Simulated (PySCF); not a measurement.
# M06-L/def2-TZVP (core potential) run of ICl (iodine monochloride)

What is the vertical ionisation energy of ICl (iodine monochloride) at M06-L/def2-TZVP (core potential)? The job is set up through a Python script.

Program for the calculation: PySCF 2.14.0.

2 further runs of the same task are left out: 2 set aside as unsound or not needed. Runs told in other sessions of the task aren't counted.

### Step 1. Starting point

ICl has 2 atoms, charge 0, and is taken as a singlet. SMILES: `ClI`. The shape is that of a GFN2-xTB optimisation.

Bond lengths: Cl1–I2 2.307 Å.

### Step 2. The energy at M06-L/def2-TZVP (core potential)

Input file job.py:

```python
# iodine monochloride
from pyscf import gto, dft

molecule = gto.M(
    atom='''
Cl   0.000000   0.000000   0.000000
I    0.000000   0.000000   2.306520
''',
    basis='def2-tzvp',
    spin=0,
    max_memory=1860,
    ecp={'I': 'def2-svp'},
    verbose=3,
)

mf = dft.RKS(molecule, xc='m06-l')
mf.conv_tol = 1e-10
mf.grids.level = 5
mf.kernel()
if not mf.converged:
    mf = mf.newton().run(mf.mo_coeff, mf.mo_occ)

energy = mf.e_tot
print('E(%s) = %.9f' % ('M06-L', energy))
```

On the command line:

```bash
$ OMP_NUM_THREADS=1 python job.py
```

Log:

```text
converged SCF energy = -758.081652088773
E(M06-L) = -758.081652089
```

Wall time 14 s (1 thread of Arm Neoverse V1, shared host); peak memory 0.44 GiB.

### Step 3. The doublet cation, same level

Input file mol.xyz:

```xyz
2

Cl     0.000000     0.000000     0.000000
I      0.000000     0.000000     2.306520
```

Input file job.py:

```python
from pyscf import gto, dft

mol = gto.M(
    atom='mol.xyz',
    spin=1,
    charge=1,
    basis='def2-tzvp',
    ecp={'I': 'def2-svp'},
    max_memory=1860,
    verbose=3,
)

ks = dft.UKS(mol)
ks.xc = 'm06-l'
ks.grids.level = 5
ks.conv_tol = 1e-10
ks.kernel()
if not ks.converged:
    ks = ks.newton().run(ks.mo_coeff, ks.mo_occ)

e_tot = ks.e_tot
print('E = %.10f Eh' % e_tot)
```

On the command line:

```bash
$ OMP_NUM_THREADS=1 python job.py
```

Log:

```text
WARN: HOMO -0.690615114279798 >= LUMO -0.690615114279818

WARN: HOMO -0.440389339946215 >= LUMO -0.440116758483958

converged SCF energy = -757.718293006375  <S^2> = 0.7527679  2S+1 = 2.002766
E = -757.7182930064 Eh
```

It took 31 s on 1 thread of Arm Neoverse V1, shared host; peak memory 0.45 GiB.

### Step 4. Results

Level: M06-L/def2-TZVP (core potential).

| quantity | value |
| --- | --- |
| singlet ICl: total energy | -758.08165 Eh |
| singlet ICl: dipole moment | 1.29 D |
| singlet ICl: HOMO energy | -6.61 eV |
| singlet ICl: LUMO energy | -3.91 eV |
| singlet ICl: HOMO–LUMO gap | 2.70 eV |
| doublet cation: total energy | -757.71829 Eh |
| doublet cation: HOMO energy (highest over α and β) | -13.38 eV |
| doublet cation: LUMO energy (lowest over α and β) | -13.22 eV |
| doublet cation: ⟨S²⟩ | 0.753 |
| vertical ionisation energy (to the doublet cation) | 9.888 eV |

In words: The vertical ionisation energy comes to 9.89 eV (228 kcal/mol). The negative HOMO energy of the first species, 6.61 eV, lies 3.28 eV below that difference.
